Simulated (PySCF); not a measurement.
# TMS (C₄H₁₂Si): NMR shifts at several levels of theory, part 2 of 2

PySCF 2.14.0. Atoms count from 0. The steps go on from the part before.

### 8 NMR shieldings: X3LYP/def2-SVP

The job: settings as JSON, then the geometry in Å.

```
{"job": {"kind": "nmr", "xc": "X3LYP", "basis": "def2-SVP", "pop": false}, "charge": 0, "multiplicity": 1}
C     -0.406572    -1.213421    -1.419378
Si    -0.001168    -0.000673    -0.001754
C      0.008130     1.785545    -0.675355
C     -1.319794    -0.154927     1.370252
C      1.716091    -0.415535     0.721562
H     -1.379676    -1.003559    -1.853159
H     -0.418731    -2.241638    -1.070248
H      0.327027    -1.147965    -2.217335
H      0.242457     2.501867     0.106393
H     -0.958122     2.057909    -1.089187
H      0.746490     1.907664    -1.462097
H     -2.312057     0.075313     0.994143
H     -1.350945    -1.160472     1.779082
H     -1.116988     0.525824     2.191677
H      1.746276    -1.426357     1.117085
H      2.493128    -0.336762    -0.032799
H      1.977455     0.259220     1.531210
```

With the program's defaults for keys left out, this is: GIAO X3LYP/def2-SVP NMR shielding, non-relativistic, gas phase.

What it wrote:

```text
coarse grid: 13408 points
cycle   1  E = -448.6938837972  dE = -1.168e-02  |g| = 6.081e-01  |ddm| = 3.783e+00
cycle   2  E = -448.6649701975  dE =  2.891e-02  |g| = 6.853e-01  |ddm| = 1.312e+00
cycle   3  E = -448.7942335526  dE = -1.293e-01  |g| = 1.249e-02  |ddm| = 6.960e-01
cycle   4  E = -448.7942618662  dE = -2.831e-05  |g| = 9.027e-03  |ddm| = 3.372e-02
cycle   5  E = -448.7942871452  dE = -2.528e-05  |g| = 3.249e-04  |ddm| = 1.316e-02
cycle   6  E = -448.7942871791  dE = -3.389e-08  |g| = 6.278e-05  |ddm| = 5.621e-04
final grid: 121224 points
cycle   7  E = -448.8616623043  dE = -2.856e-05  |g| = 6.130e-03  |ddm| = 2.200e-02
cycle   8  E = -448.8616589909  dE =  3.313e-06  |g| = 7.114e-03  |ddm| = 1.292e-02
cycle   9  E = -448.8616724756  dE = -1.348e-05  |g| = 5.928e-05  |ddm| = 6.867e-03
cycle  10  E = -448.8616724763  dE = -6.717e-10  |g| = 4.148e-05  |ddm| = 1.493e-04
cycle  11  E = -448.8616724768  dE = -5.168e-10  |g| = 7.276e-06  |ddm| = 6.596e-05
converged SCF energy = -448.8616724768

GIAO shielding tensors (ppm)
atom      isotropic    diamagn.    paramagn.     s11        s22        s33       span
  0 C      192.344     246.527     -54.184    189.509    189.598    197.924      8.416
  1 Si     401.707     882.574    -480.867    401.446    401.685    401.991      0.545
  2 C      192.306     246.538     -54.232    189.452    189.548    197.919      8.467
  3 C      192.309     246.520     -54.211    189.476    189.520    197.930      8.455
  4 C      192.305     246.524     -54.219    189.436    189.552    197.927      8.491
  5 H       31.859      31.071       0.788     27.960     29.276     38.341     10.381
  6 H       31.856      31.068       0.788     27.955     29.268     38.346     10.391
  7 H       31.861      31.076       0.785     27.964     29.279     38.338     10.373
  8 H       31.863      31.089       0.774     27.967     29.281     38.341     10.374
  9 H       31.861      31.082       0.779     27.969     29.274     38.341     10.372
 10 H       31.863      31.085       0.778     27.969     29.279     38.342     10.374
 11 H       31.864      31.079       0.785     27.966     29.273     38.351     10.385
 12 H       31.859      31.077       0.783     27.963     29.270     38.345     10.382
 13 H       31.861      31.086       0.774     27.968     29.284     38.329     10.361
 14 H       31.861      31.084       0.778     27.970     29.272     38.343     10.373
 15 H       31.863      31.083       0.780     27.966     29.276     38.347     10.381
 16 H       31.865      31.092       0.773     27.971     29.285     38.338     10.368
```

It took 7.9 s on 1 thread, shared host.

Key values: δ C0 0.0, Si1 0.0, H5 0.00 ppm (means over like atoms).

### 9 Nuclear shieldings: PW91/def2-SVP

Same as in step 8 but for these lines:

```diff
@@ -1,2 +1,2 @@
-{"job": {"kind": "nmr", "xc": "X3LYP", "basis": "def2-SVP", "pop": false}, "charge": 0, "multiplicity": 1}
+{"job": {"kind": "nmr", "xc": "PW91", "basis": "def2-SVP", "pop": false}, "charge": 0, "multiplicity": 1}
 C     -0.406572    -1.213421    -1.419378
```

With the program's defaults for keys left out, this is: GIAO PW91/def2-SVP NMR shielding, non-relativistic, gas phase.

What it wrote:

```text
coarse grid: 13408 points
cycle   1  E = -448.6097389065  dE = -4.778e-02  |g| = 7.943e-01  |ddm| = 3.871e+00
cycle   2  E = -448.3956331464  dE =  2.141e-01  |g| = 1.160e+00  |ddm| = 2.139e+00
cycle   3  E = -448.7849899751  dE = -3.894e-01  |g| = 2.664e-02  |ddm| = 1.344e+00
cycle   4  E = -448.7850909581  dE = -1.010e-04  |g| = 1.985e-02  |ddm| = 6.284e-02
cycle   5  E = -448.7852162069  dE = -1.252e-04  |g| = 5.307e-04  |ddm| = 2.958e-02
cycle   6  E = -448.7852162726  dE = -6.569e-08  |g| = 2.062e-04  |ddm| = 9.821e-04
final grid: 121224 points
cycle   7  E = -448.8663540513  dE = -2.306e-05  |g| = 1.153e-02  |ddm| = 3.124e-02
cycle   8  E = -448.8663096198  dE =  4.443e-05  |g| = 1.725e-02  |ddm| = 2.779e-02
cycle   9  E = -448.8663894636  dE = -7.984e-05  |g| = 1.343e-04  |ddm| = 1.705e-02
cycle  10  E = -448.8663894680  dE = -4.380e-09  |g| = 6.054e-05  |ddm| = 2.212e-04
cycle  11  E = -448.8663894689  dE = -9.179e-10  |g| = 2.156e-05  |ddm| = 8.320e-05
converged SCF energy = -448.8663894689

GIAO shielding tensors (ppm)
atom      isotropic    diamagn.    paramagn.     s11        s22        s33       span
  0 C      191.357     247.103     -55.745    188.283    188.374    197.415      9.132
  1 Si     389.429     883.695    -494.267    389.154    389.410    389.722      0.568
  2 C      191.318     247.111     -55.793    188.226    188.323    197.406      9.180
  3 C      191.322     247.094     -55.772    188.250    188.296    197.419      9.169
  4 C      191.318     247.098     -55.780    188.210    188.328    197.415      9.205
  5 H       31.686      30.980       0.706     27.821     29.126     38.111     10.289
  6 H       31.683      30.977       0.706     27.816     29.118     38.116     10.300
  7 H       31.688      30.985       0.703     27.826     29.129     38.108     10.282
  8 H       31.690      30.998       0.692     27.828     29.131     38.111     10.283
  9 H       31.688      30.990       0.698     27.830     29.124     38.110     10.280
 10 H       31.690      30.994       0.696     27.830     29.129     38.112     10.282
 11 H       31.690      30.987       0.703     27.827     29.123     38.121     10.293
 12 H       31.686      30.985       0.701     27.824     29.120     38.114     10.290
 13 H       31.687      30.995       0.693     27.830     29.133     38.099     10.269
 14 H       31.688      30.992       0.696     27.831     29.122     38.112     10.281
 15 H       31.689      30.991       0.699     27.826     29.126     38.116     10.290
 16 H       31.692      31.000       0.692     27.832     29.134     38.108     10.276
```

Run time: 11 s. Hardware: 1 thread, shared host.

In short: δ C0 0.0, Si1 0.0, H5 0.00 ppm (means over like atoms).

### 10 NMR shieldings: HF/def2-TZVP

Same as in step 9 but for these lines:

```diff
@@ -1,2 +1,2 @@
-{"job": {"kind": "nmr", "xc": "PW91", "basis": "def2-SVP", "pop": false}, "charge": 0, "multiplicity": 1}
+{"job": {"kind": "nmr", "xc": "HF", "basis": "def2-TZVP", "pop": false}, "charge": 0, "multiplicity": 1}
 C     -0.406572    -1.213421    -1.419378
```

Level: GIAO HF/def2-TZVP NMR shielding, non-relativistic, gas phase.

What it wrote:

```text
final grid: 121224 points
cycle   1  E = -447.4553316855  dE =  3.301e-01  |g| = 3.503e-01  |ddm| = 2.610e+00
cycle   2  E = -447.5007314857  dE = -4.540e-02  |g| = 8.926e-02  |ddm| = 3.616e-01
cycle   3  E = -447.5046007602  dE = -3.869e-03  |g| = 1.780e-02  |ddm| = 1.383e-01
cycle   4  E = -447.5047132688  dE = -1.125e-04  |g| = 4.345e-03  |ddm| = 1.984e-02
cycle   5  E = -447.5047231605  dE = -9.892e-06  |g| = 1.083e-03  |ddm| = 9.686e-03
cycle   6  E = -447.5047237684  dE = -6.079e-07  |g| = 2.730e-04  |ddm| = 2.147e-03
cycle   7  E = -447.5047238189  dE = -5.057e-08  |g| = 2.920e-05  |ddm| = 8.759e-04
cycle   8  E = -447.5047238195  dE = -5.784e-10  |g| = 6.818e-06  |ddm| = 6.219e-05
converged SCF energy = -447.5047238195

GIAO shielding tensors (ppm)
atom      isotropic    diamagn.    paramagn.     s11        s22        s33       span
  0 C      194.312     245.500     -51.187    192.520    192.598    197.819      5.299
  1 Si     376.252     875.322    -499.070    375.955    376.215    376.585      0.630
  2 C      194.278     245.513     -51.235    192.464    192.558    197.813      5.349
  3 C      194.279     245.502     -51.223    192.482    192.531    197.825      5.343
  4 C      194.278     245.508     -51.230    192.451    192.558    197.824      5.374
  5 H       32.396      31.033       1.363     28.418     29.733     39.036     10.619
  6 H       32.392      31.027       1.365     28.411     29.725     39.041     10.629
  7 H       32.397      31.037       1.360     28.421     29.737     39.033     10.611
  8 H       32.400      31.047       1.353     28.424     29.740     39.035     10.611
  9 H       32.398      31.042       1.356     28.426     29.731     39.037     10.610
 10 H       32.401      31.045       1.355     28.427     29.737     39.038     10.611
 11 H       32.401      31.041       1.360     28.424     29.732     39.047     10.623
 12 H       32.396      31.036       1.360     28.420     29.728     39.040     10.619
 13 H       32.397      31.045       1.352     28.426     29.742     39.024     10.598
 14 H       32.398      31.043       1.355     28.427     29.729     39.039     10.611
 15 H       32.400      31.043       1.357     28.424     29.735     39.042     10.618
 16 H       32.401      31.050       1.351     28.428     29.744     39.032     10.604
```

It took 10 s on 1 thread, shared host.

In short: δ C0 0.0, Si1 0.0, H5 0.00 ppm (means over like atoms).

### 11 Nuclear shieldings: LDA/def2-TZVP

Same as in step 10 but for these lines:

```diff
@@ -1,2 +1,2 @@
-{"job": {"kind": "nmr", "xc": "HF", "basis": "def2-TZVP", "pop": false}, "charge": 0, "multiplicity": 1}
+{"job": {"kind": "nmr", "xc": "LDA", "basis": "def2-TZVP", "pop": false}, "charge": 0, "multiplicity": 1}
 C     -0.406572    -1.213421    -1.419378
```

Level: GIAO LDA/def2-TZVP NMR shielding, non-relativistic, gas phase.

What it wrote:

```text
coarse grid: 13408 points
cycle   1  E = -446.3535974250  dE = -2.885e-02  |g| = 9.180e-01  |ddm| = 2.791e+00
cycle   2  E = -446.0411352508  dE =  3.125e-01  |g| = 1.387e+00  |ddm| = 1.966e+00
cycle   3  E = -446.5645542426  dE = -5.234e-01  |g| = 5.410e-02  |ddm| = 1.393e+00
cycle   4  E = -446.5649783431  dE = -4.241e-04  |g| = 3.844e-02  |ddm| = 9.462e-02
cycle   5  E = -446.5653811023  dE = -4.028e-04  |g| = 1.624e-03  |ddm| = 3.927e-02
cycle   6  E = -446.5653817928  dE = -6.904e-07  |g| = 4.277e-04  |ddm| = 2.115e-03
final grid: 121224 points
cycle   7  E = -446.5531800672  dE = -6.695e-05  |g| = 6.967e-03  |ddm| = 6.472e-02
cycle   8  E = -446.5531624678  dE =  1.760e-05  |g| = 1.089e-02  |ddm| = 1.276e-02
cycle   9  E = -446.5531917114  dE = -2.924e-05  |g| = 2.684e-04  |ddm| = 7.893e-03
cycle  10  E = -446.5531917260  dE = -1.457e-08  |g| = 1.131e-04  |ddm| = 2.688e-04
cycle  11  E = -446.5531917292  dE = -3.199e-09  |g| = 3.641e-05  |ddm| = 1.149e-04
cycle  12  E = -446.5531917295  dE = -2.964e-10  |g| = 7.723e-06  |ddm| = 2.968e-05
converged SCF energy = -446.5531917295

GIAO shielding tensors (ppm)
atom      isotropic    diamagn.    paramagn.     s11        s22        s33       span
  0 C      184.742     245.037     -60.295    180.450    180.541    193.235     12.786
  1 Si     289.278     875.204    -585.926    288.919    289.261    289.654      0.735
  2 C      184.694     245.050     -60.356    180.371    180.490    193.223     12.852
  3 C      184.703     245.046     -60.343    180.404    180.465    193.240     12.836
  4 C      184.697     245.046     -60.349    180.360    180.494    193.236     12.876
  5 H       31.456      30.297       1.159     27.682     29.009     37.678      9.996
  6 H       31.453      30.294       1.160     27.676     29.001     37.683     10.007
  7 H       31.458      30.301       1.158     27.687     29.014     37.675      9.988
  8 H       31.461      30.309       1.152     27.690     29.016     37.676      9.986
  9 H       31.458      30.306       1.153     27.690     29.007     37.677      9.987
 10 H       31.461      30.308       1.153     27.691     29.013     37.678      9.988
 11 H       31.461      30.306       1.156     27.687     29.007     37.689     10.002
 12 H       31.456      30.303       1.154     27.684     29.004     37.681      9.997
 13 H       31.459      30.308       1.151     27.692     29.019     37.664      9.972
 14 H       31.459      30.307       1.152     27.691     29.006     37.679      9.988
 15 H       31.460      30.306       1.154     27.687     29.010     37.683      9.996
 16 H       31.463      30.312       1.151     27.694     29.020     37.674      9.979
```

Run time: 22 s. Hardware: 1 thread, shared host.

Key values: δ C0 0.0, Si1 0.0, H5 0.00 ppm (means over like atoms).

### 12 NMR shieldings: PBE/def2-TZVP

Same as in step 11 but for these lines:

```diff
@@ -1,2 +1,2 @@
-{"job": {"kind": "nmr", "xc": "LDA", "basis": "def2-TZVP", "pop": false}, "charge": 0, "multiplicity": 1}
+{"job": {"kind": "nmr", "xc": "PBE", "basis": "def2-TZVP", "pop": false}, "charge": 0, "multiplicity": 1}
 C     -0.406572    -1.213421    -1.419378
```

Level: GIAO PBE/def2-TZVP NMR shielding, non-relativistic, gas phase.

What it wrote:

```text
coarse grid: 13408 points
cycle   1  E = -448.6830698055  dE = -3.328e-02  |g| = 8.737e-01  |ddm| = 2.788e+00
cycle   2  E = -448.4237590616  dE =  2.593e-01  |g| = 1.287e+00  |ddm| = 1.921e+00
cycle   3  E = -448.8771712241  dE = -4.534e-01  |g| = 4.773e-02  |ddm| = 1.360e+00
cycle   4  E = -448.8775023816  dE = -3.312e-04  |g| = 3.616e-02  |ddm| = 9.430e-02
cycle   5  E = -448.8778780777  dE = -3.757e-04  |g| = 5.487e-04  |ddm| = 3.596e-02
cycle   6  E = -448.8778781086  dE = -3.089e-08  |g| = 2.718e-04  |ddm| = 1.183e-03
final grid: 121224 points
cycle   7  E = -448.8634414451  dE = -6.830e-05  |g| = 1.558e-02  |ddm| = 6.921e-02
cycle   8  E = -448.8633626435  dE =  7.880e-05  |g| = 2.335e-02  |ddm| = 2.859e-02
cycle   9  E = -448.8634993526  dE = -1.367e-04  |g| = 5.031e-04  |ddm| = 1.791e-02
cycle  10  E = -448.8634994015  dE = -4.887e-08  |g| = 2.323e-04  |ddm| = 5.798e-04
cycle  11  E = -448.8634994171  dE = -1.561e-08  |g| = 5.180e-05  |ddm| = 2.512e-04
cycle  12  E = -448.8634994176  dE = -4.676e-10  |g| = 1.301e-05  |ddm| = 4.446e-05
converged SCF energy = -448.8634994176

GIAO shielding tensors (ppm)
atom      isotropic    diamagn.    paramagn.     s11        s22        s33       span
  0 C      185.494     246.224     -60.731    181.870    181.958    192.653     10.784
  1 Si     309.622     876.056    -566.434    309.285    309.603    309.977      0.692
  2 C      185.456     246.236     -60.781    181.804    181.914    192.650     10.846
  3 C      185.461     246.233     -60.771    181.834    181.885    192.665     10.831
  4 C      185.457     246.232     -60.776    181.792    181.918    192.660     10.868
  5 H       31.876      30.797       1.079     28.216     29.502     37.909      9.693
  6 H       31.873      30.793       1.080     28.210     29.495     37.913      9.703
  7 H       31.878      30.800       1.077     28.221     29.507     37.906      9.685
  8 H       31.880      30.810       1.070     28.224     29.510     37.908      9.684
  9 H       31.878      30.805       1.073     28.225     29.501     37.908      9.684
 10 H       31.880      30.808       1.072     28.225     29.506     37.910      9.685
 11 H       31.881      30.805       1.076     28.222     29.501     37.920      9.698
 12 H       31.876      30.803       1.073     28.219     29.497     37.913      9.694
 13 H       31.878      30.809       1.069     28.226     29.512     37.896      9.670
 14 H       31.878      30.807       1.071     28.225     29.499     37.911      9.685
 15 H       31.880      30.806       1.074     28.222     29.503     37.914      9.692
 16 H       31.882      30.813       1.069     28.228     29.513     37.905      9.677
```

It took 27 s on 1 thread, shared host.

In short: δ C0 0.0, Si1 0.0, H5 0.00 ppm (means over like atoms).

### 13 Side by side: NMR shifts

Isotropic shieldings (ppm), means over like atoms, with basis size and wall time:

```csv
run,C0,H5,Si1,functions,time
LC-wPBE/def2-SVP,200.2,31.86,404.5,134,14 s
HSE06/def2-SVP,195.6,31.80,402.9,134,15 s
revPBE/def2-SVP,191.9,31.82,389.3,134,12 s
OLYP/def2-SVP,191.9,31.82,392.3,134,11 s
HCTH407/def2-SVP,192.1,31.76,395.9,134,12 s
wB97X/def2-SVP,198.7,31.92,410.5,134,10 s
X3LYP/def2-SVP,192.3,31.86,401.7,134,7.9 s
PW91/def2-SVP,191.3,31.69,389.4,134,11 s
HF/def2-TZVP,194.3,32.40,376.3,233,10 s
LDA/def2-TZVP,184.7,31.46,289.3,233,22 s
PBE/def2-TZVP,185.5,31.88,309.6,233,27 s
```

### 14 What came out

This closing draws on all 2 parts.

| quantity | value |
| --- | --- |
| shieldings of C, H, Si (LC-wPBE/def2-SVP, a mean where the table joins atoms) | C0 200.2, H5 31.9, Si1 404.5 ppm |
| range of the shielding of Si1 | 289.3 to 410.5 ppm |

**Reading.** Single values in the summary come from the first run of each kind that ended normally (LC-wPBE/def2-SVP), which need not be the best level. Across the 11 runs the shielding of Si1 moves most, between 289.3 (LDA/def2-TZVP) and 410.5 ppm (wB97X/def2-SVP).
